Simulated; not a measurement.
# SrO (rocksalt type): maximally localised Wannier functions

Aim: build maximally localised Wannier functions for SrO (rocksalt type) from several sets of trial orbitals, and check spreads and centres, and how well the models interpolate the bands. The runs, in order: PBE, anion s p, 6×6×6; PBE, anion s p, 4×4×4; PBE, anion s p, 8×8×8; PBE, anion p, 6×6×6; PBE, cation s and anion p, disentangled, 6×6×6; r2SCAN, anion s p, 6×6×6; r2SCAN, cation s and anion p, disentangled, 6×6×6; r2SCAN, anion p, 6×6×6; HSE06, anion s p, 6×6×6; HSE06, cation s and anion p, disentangled, 6×6×6 (level, trial orbitals, Wannier mesh).

Computed with an electronic-structure code (plane waves, PAW, unless a step's input says otherwise).

1 further run of the same task is left out (it didn't finish). Runs told in other sessions of the task aren't counted.

### 1 The structure to begin with

Symmetry: Fm-3m, No. 225, cubic system. The conventional cell has a = 5.160 Å, b = 5.160 Å, c = 5.160 Å, α = 90.00°, β = 90.00°, γ = 90.00°. Sr (site symmetry m-3m) is surrounded by 6 O at 2.58 Å. O (site symmetry m-3m) has 6 Sr at 2.58 Å in its first shell of neighbours.

Coordinates:

```cif
data_structure
_symmetry_space_group_name_H-M 'Fm-3m'
_symmetry_Int_Tables_number 225
_cell_length_a 5.1598
_cell_length_b 5.1598
_cell_length_c 5.1598
_cell_angle_alpha 90.000
_cell_angle_beta 90.000
_cell_angle_gamma 90.000
_cell_volume 137.37
loop_
_atom_site_label
_atom_site_type_symbol
_atom_site_symmetry_multiplicity
_atom_site_Wyckoff_symbol
_atom_site_fract_x
_atom_site_fract_y
_atom_site_fract_z
_atom_site_occupancy
Sr1 Sr 4 a 0.00000 0.00000 0.00000 1
O1 O 4 b 0.50000 0.00000 0.00000 1
```

Cell and atoms come from an earlier r2SCAN relaxation.

### 2 PBE, anion s p, 6×6×6

input.yaml reads:

```yaml
crystal:
  lattice:
    - [0.0, 2.5798923266, 2.5798923266]
    - [2.5798923266, 0.0, 2.5798923266]
    - [2.5798923266, 2.5798923266, 0.0]
  atoms:
    - { symbol: Sr, position: [0.0, 0.0, 0.0] }
    - { symbol: O, position: [0.5, 0.5, 0.5] }
kpoints:
  mp_grid: { grid: [6, 6, 6] }
  band_path:
    path:
      - [[0.0, 0.0, 0.0], [0.5, -3.258804149253e-34, 0.5], [0.625, 0.25, 0.625]]
      - [[0.375, 0.375, 0.75], [0.0, 0.0, 0.0], [0.5, 0.5, 0.5], [0.5, 0.25, 0.75], [0.5, -3.258804149253e-34, 0.5]]
    npoints: 10
hamiltonian:
  xc: pbe
scf:
  occupations: { method: fixed }
  n_extra_bands: 6
output:
  forces: false
  stress: false
  eigenvalues: true
  wannier:
    kmesh: [6, 6, 6]
    projections: [{ species: O, l: s, shell: 2 }, { species: O, l: p, shell: 2 }]
    minimise: true
    write_hr: true
    conv_tol: 1.0e-08
    max_iter: 3000
```

Started as:

```sh
$ dft run input.yaml --threads 4 --pin off --max-ram 3686MiB --backend cpu --events-out ev --progress --plain --runs-dir out
```

Log:

```text
Warning: RAYON_NUM_THREADS=4 ignored (pool sized by the plan → 4); use --threads N
scf.n_extra_bands = 6 over 8 filled bands (N_el = 16.0): the run solves 14 bands
Engine: dft, aarch64-unknown-linux-gnu
Pseudopotentials: kind: paw
Pseudopotential: Sr, paw, valence charge 10, recommended cutoff 420 eV (normal), Sr.paw
Pseudopotential: O, paw, valence charge 6, recommended cutoff 420 eV (normal), O.paw
Functional definition: PBE
  parameter kappa = 0.804
  parameter beta = 0.06672455060314922
  exchange = pbe_x(kappa = kappa, mu = beta*pi^2/3)
  correlation = pbe_c(beta = beta)
Crystal: 2 atoms, lattice volume = 34.343 Å³
Basis set: ecut = 420 eV, 645 PW (Γ)
Bands: 14, of which v1, the nominal top of the filled ones, is band 8 counted from 1 (7 counted from 0)
Symmetry: 48 space group operations
Space group: Fm-3m (ITA 225), of the structure as read, at distance tolerance 3.3e-5 Å
k-points: 16 of 216
Non-local potential: Sr, projectors of the file, l = 0: 3, l = 1: 2, l = 2: 2
Non-local potential: O, projectors of the file, l = 0: 2, l = 1: 2, l = 2: 1
PAW form: soft (Blöchl's): semilocal exchange-correlation on the pseudo side does not see the compensation charge
PAW one-centre angular grid: Sr, 110 points (default); XC on 64 Gauss nodes
PAW one-centre angular grid: O, 110 points (default); XC on 64 Gauss nodes
Initial density: superposition of atomic densities (neutral atoms: chi_scale 0, normalization atom), corrected by the library's trained network
Initial wavefunctions: pseudopotential atomic-orbital guess
Functional: x = pbe(κ = 0.804, μ = 0.2195149727645171), c = pbe(β = 0.06672455060314922)
SCF iter   1: F=—  HF=-4114.624426 eV  |F-HF|=—  |Δ(HF+E_count)|=         —  Δρ=4.48e-4  dr2=2.37e-5  ethr=1.77e-3  ⟨swp⟩=5.9  Hψ=1314  notcnv=0  defer=62
preconditioner: auto → none  [insulator: Δε(μ)=3.308 eV  Ē_g=17.373 eV  n_scr=8 (ndim 8)  ℏωp=23.7 eV  f_vac=0.000  ε∞_Penn≈2.9]
SCF iter   2: F=—  HF=-4114.624916 eV  |F-HF|=—  |Δ(HF+E_count)|=   4.90e-4  Δρ=8.32e-4  dr2=2.39e-4  ethr=1.48e-7  ⟨swp⟩=3.2  Hψ=605  notcnv=0  defer=62
SCF iter   3: F=—  HF=-4114.624889 eV  |F-HF|=—  |Δ(HF+E_count)|=   2.66e-5  Δρ=3.66e-4  dr2=4.49e-5  ethr=1.48e-7  ⟨swp⟩=2.0  Hψ=275  notcnv=0  defer=62
SCF iter   4: F=—  HF=-4114.624928 eV  |F-HF|=—  |Δ(HF+E_count)|=   3.92e-5  Δρ=1.79e-4  dr2=1.08e-5  ethr=1.48e-7  ⟨swp⟩=2.4  Hψ=318  notcnv=0  defer=62
SCF iter   5: F=—  HF=-4114.624927 eV  |F-HF|=—  |Δ(HF+E_count)|=   1.07e-6  Δρ=9.66e-5  dr2=3.28e-6  ethr=6.72e-8  ⟨swp⟩=1.0  Hψ=195  notcnv=0  defer=62
SCF iter   6: F=—  HF=-4114.624927 eV  |F-HF|=—  |Δ(HF+E_count)|=   5.81e-7  Δρ=4.03e-5  dr2=5.58e-7  ethr=2.05e-8  ⟨swp⟩=1.2  Hψ=198  notcnv=0  defer=62
SCF iter   7: F=-4114.624927 eV  HF=-4114.624927 eV  |F-HF|=7.95e-8  |Δ(HF+E_count)|=   8.84e-8  Δρ=1.63e-5  dr2=9.33e-8  ethr=6.25e-10  ⟨swp⟩=8.8  Hψ=1267  notcnv=0
SCF 1 converged in 7 iterations: F = -4114.624927 eV  dr2 = 9.33e-8
NSCF: frozen V_eff on 62 k-points
NSCF: frozen V_eff on 19 k-points
the Wannier pass solved 19 of the 216 points of its mesh, and has the states at the others by symmetry: states obtained by the crystal's operations at points that were solved too leave a residual of 2.52e-13 eV (read by the count's bands and the next), within 4.17e-6 eV
SCF converged after 7 iterations
Free energy (F): -4114.624927 eV
Harris-Foulkes:  -4114.624927 eV  (|F-HF|=7.95e-8)
Internal energy: -4114.624927 eV  (E = F + TS)
E sigma→0 (E₀):  -4114.624927 eV
Fermi energy:    7.824628 eV
--- Per-component energies (eV) ---
  E_band       = -59.926746
  E_kinetic    = 422.884350
  E_local      = -868.931140  (includes V_loc(G=0)·N_el)
  E_nonlocal   = 250.149923
  E_hartree    = 235.498671
  E_xc         = -249.354875
  E_vxc        = -259.139499  (∫ρ·V_xc dr)
  E_paw        = -2852.331798  (= ΣΔE_a)
  E_vpaw       = -75.884191  (= ΣTr[D̂ρ^β])
  E_aug_tail   = 0.002405  (compensation charges beyond the density's cutoff)
  E_ewald      = -1052.542463
  E_smearing   = -0.000000  (= −TS)
  E_closure    = 0.000000  (closes the sum)
  Σ components = -4114.624927   (vs F -4114.624927, Δ=0.00e0)
--- Band table (eV; the first three rows and the last of 16) ---
  k-point 0: bands = ["-24.5193", "-7.2255", "-6.1689", "-6.1689", "-6.1689", "7.8246", "7.8246", "7.8246", "11.7577", "14.0611", "14.0611", "14.0611", "16.2101", "16.2101"]
  k-point 1: bands = ["-24.4867", "-7.7728", "-6.1892", "-6.1892", "-5.7036", "7.1159", "7.5106", "7.5106", "12.9005", "13.8453", "14.5829", "14.5829", "16.8891", "16.8891"]
  k-point 2: bands = ["-24.4205", "-8.4460", "-6.2290", "-6.2290", "-5.1952", "6.1116", "6.9714", "6.9714", "14.0081", "15.0225", "15.8533", "15.8533", "18.4200", "18.4200"]
  k-point 15: bands = ["-24.3473", "-7.7687", "-6.9628", "-6.6754", "-5.7771", "6.9668", "7.3756", "7.4985", "12.4924", "15.3730", "16.2485", "18.7903", "18.9017", "20.6722"]
Wannier search: line search 1 of at most 3000: gauge-dependent spread (as the search counts it) 0.3189588 Å², largest recent change 2.8e-2 Å² and fall left 1.4e-5 Å² against conv_tol 1.0e-8 Å², 0 stops escaped
```

Wall time 0.84 s (4 threads of Arm Neoverse V1, shared host); peak memory 0.27 GiB.

wannier.win names the bands that the functions span: 2, 6-8 (counted from 1; 8 are filled).

The head of wannier.spreads.toml:

```toml
omega_i_ang2 = 6.932162832213962
omega_d_ang2 = 0.004008275617585162
omega_od_ang2 = 0.24976391246089244
omega_total_ang2 = 7.1859350202924395
least_projectability = 0.4376519156648881
b_vectors_match_mmn = true
n_iter = 33
converged = true
rejected_fitted_steps = 0
```

The functions (centres in Å, on-site energies from the top of the filled bands):

```csv
n,x,y,z,spread (Å²),on-site (eV),nearest atoms,distance (Å)
1,2.465,2.695,2.695,1.796,-4.608,O2,0.20
2,2.695,2.465,2.695,1.796,-4.608,O2,0.20
3,2.465,2.465,2.465,1.796,-4.608,O2,0.20
4,2.695,2.695,2.465,1.796,-4.608,O2,0.20
```

The largest hoppings ⟨m, 0|H|n, R⟩, one of each Hermitian pair (signs follow the phases of the functions):

```csv
m,n,R,distance (Å),t (eV)
2,3,0 0 0,0.33,-3.787
1,3,0 0 0,0.33,-3.787
3,4,0 0 0,0.33,-3.787
1,2,0 0 0,0.33,-3.787
2,4,0 0 0,0.33,-3.787
1,4,0 0 0,0.33,-3.787
2,3,0 1 0,3.32,-0.112
4,3,0 0 1,3.32,-0.112
2,4,0 1 -1,3.32,-0.112
1,2,1 -1 0,3.32,-0.112
1,3,1 0 0,3.32,-0.112
1,4,1 0 -1,3.32,-0.112
1,1,1 -1 1,5.16,0.107
3,3,1 1 -1,5.16,0.107
```

Interpolated bands at the corners of the path, eV from the top of the filled bands:

```csv
point,e1,e2,e3,e4
Γ,-15.05,0.00,0.00,0.00
X,-15.02,-0.42,-0.09,-0.09
U,-15.79,-0.92,-0.55,-0.47
K,-15.79,-0.92,-0.55,-0.47
Γ,-15.05,0.00,0.00,0.00
L,-16.54,-2.12,-1.09,-1.09
W,-15.70,-1.11,-0.42,-0.42
X,-15.02,-0.42,-0.09,-0.09
```

Along the path each interpolated band stays within 0.12, 0.02, 0.02, 0.01 eV of the nearest computed level, from the lowest band up.

### 3 PBE, anion s p, 4×4×4

input.yaml, as its differences from that of step 2:

```diff
@@ -25,3 +25,3 @@
   wannier:
-    kmesh: [6, 6, 6]
+    kmesh: [4, 4, 4]
     projections: [{ species: O, l: s, shell: 2 }, { species: O, l: p, shell: 2 }]
```

Started as:

```sh
$ dft run input.yaml --threads 4 --pin off --max-ram 3686MiB --backend cpu --events-out ev --progress --plain --runs-dir out
```

Log, shortened:

```text
Warning: RAYON_NUM_THREADS=4 ignored (pool sized by the plan → 4); use --threads N
scf.n_extra_bands = 6 over 8 filled bands (N_el = 16.0): the run solves 14 bands
[...]
[... 4 set-up lines as earlier in the session ...]
[...]
Crystal: 2 atoms, lattice volume = 34.343 Å³
[...]
SCF converged after 7 iterations
Free energy (F): -4114.624927 eV
[...]
E sigma→0 (E₀):  -4114.624927 eV
Fermi energy:    7.824628 eV
[...]
--- Band table (eV; the first three rows and the last of 16) ---
  k-point 0: bands = ["-24.5193", "-7.2255", "-6.1689", "-6.1689", "-6.1689", "7.8246", "7.8246", "7.8246", "11.7577", "14.0611", "14.0611", "14.0611", "16.2101", "16.2101"]
[...]
Wannier search: line search 1 of at most 3000: gauge-dependent spread (as the search counts it) 0.3436127 Å², largest recent change 9.9e-3 Å² and fall left 3.5e-6 Å² against conv_tol 1.0e-8 Å², 0 stops escaped
```

Wall time 0.64 s (4 threads of Arm Neoverse V1, shared host); peak memory 0.25 GiB.

wannier.win names the bands that the functions span: 2, 6-8 (counted from 1; 8 are filled).

The head of wannier.spreads.toml:

```toml
omega_i_ang2 = 6.174898744463867
omega_d_ang2 = 0.0032155127268431575
omega_od_ang2 = 0.2689743537802167
omega_total_ang2 = 6.447088610970927
least_projectability = 0.4376519156018655
b_vectors_match_mmn = true
n_iter = 30
converged = true
rejected_fitted_steps = 2
```

The functions (centres in Å, on-site energies from the top of the filled bands):

```csv
n,x,y,z,spread (Å²),on-site (eV),nearest atoms,distance (Å)
1,2.456,2.704,2.704,1.612,-4.605,O2,0.21
2,2.704,2.704,2.456,1.612,-4.605,O2,0.21
3,2.456,2.456,2.456,1.612,-4.605,O2,0.21
4,2.704,2.456,2.704,1.612,-4.605,O2,0.21
```

Along the path each interpolated band stays within 0.17, 0.07, 0.03, 0.04 eV of the nearest computed level, from the lowest band up.

### 4 PBE, anion s p, 8×8×8

input.yaml, as its differences from that of step 3:

```diff
@@ -25,3 +25,3 @@
   wannier:
-    kmesh: [4, 4, 4]
+    kmesh: [8, 8, 8]
     projections: [{ species: O, l: s, shell: 2 }, { species: O, l: p, shell: 2 }]
@@ -31 +31,5 @@
     max_iter: 3000
+  write_density: true
+  write_potential: true
+  elf: true
+  volumetric_format: npy
```

Started as:

```sh
$ dft run input.yaml --threads 4 --pin off --max-ram 3686MiB --backend cpu --events-out ev --progress --plain --runs-dir out
```

Log, shortened:

```text
Warning: RAYON_NUM_THREADS=4 ignored (pool sized by the plan → 4); use --threads N
scf.n_extra_bands = 6 over 8 filled bands (N_el = 16.0): the run solves 14 bands
[...]
[... 4 set-up lines as earlier in the session ...]
[...]
Crystal: 2 atoms, lattice volume = 34.343 Å³
[...]
SCF converged after 7 iterations
Free energy (F): -4114.624927 eV
[...]
E sigma→0 (E₀):  -4114.624927 eV
Fermi energy:    7.824628 eV
[...]
--- Band table (eV; the first three rows and the last of 16) ---
  k-point 0: bands = ["-24.5193", "-7.2255", "-6.1689", "-6.1689", "-6.1689", "7.8246", "7.8246", "7.8246", "11.7577", "14.0611", "14.0611", "14.0611", "16.2101", "16.2101"]
[...]
Wannier search: line search 1 of at most 3000: gauge-dependent spread (as the search counts it) 0.3107788 Å², largest recent change 4.0e-2 Å² and fall left 3.1e-5 Å² against conv_tol 1.0e-8 Å², 0 stops escaped
```

It took 1.2 s on 4 threads of Arm Neoverse V1, shared host; peak memory 0.3 GiB.

wannier.win names the bands that the functions span: 2, 6-8 (counted from 1; 8 are filled).

The head of wannier.spreads.toml:

```toml
omega_i_ang2 = 7.277520875122576
omega_d_ang2 = 0.004364670489197865
omega_od_ang2 = 0.23263213209760908
omega_total_ang2 = 7.514517677709383
least_projectability = 0.43765191567397677
b_vectors_match_mmn = true
n_iter = 37
converged = true
rejected_fitted_steps = 1
```

The functions (centres in Å, on-site energies from the top of the filled bands):

```csv
n,x,y,z,spread (Å²),on-site (eV),nearest atoms,distance (Å)
1,2.468,2.692,2.468,1.879,-4.608,O2,0.19
2,2.692,2.692,2.692,1.879,-4.608,O2,0.19
3,2.692,2.468,2.468,1.879,-4.608,O2,0.19
4,2.468,2.468,2.692,1.879,-4.608,O2,0.19
```

Along the path each interpolated band stays within 0.09, 0.01, 0.01, 0.00 eV of the nearest computed level, from the lowest band up.

(Part 1 of 3 ends here.)
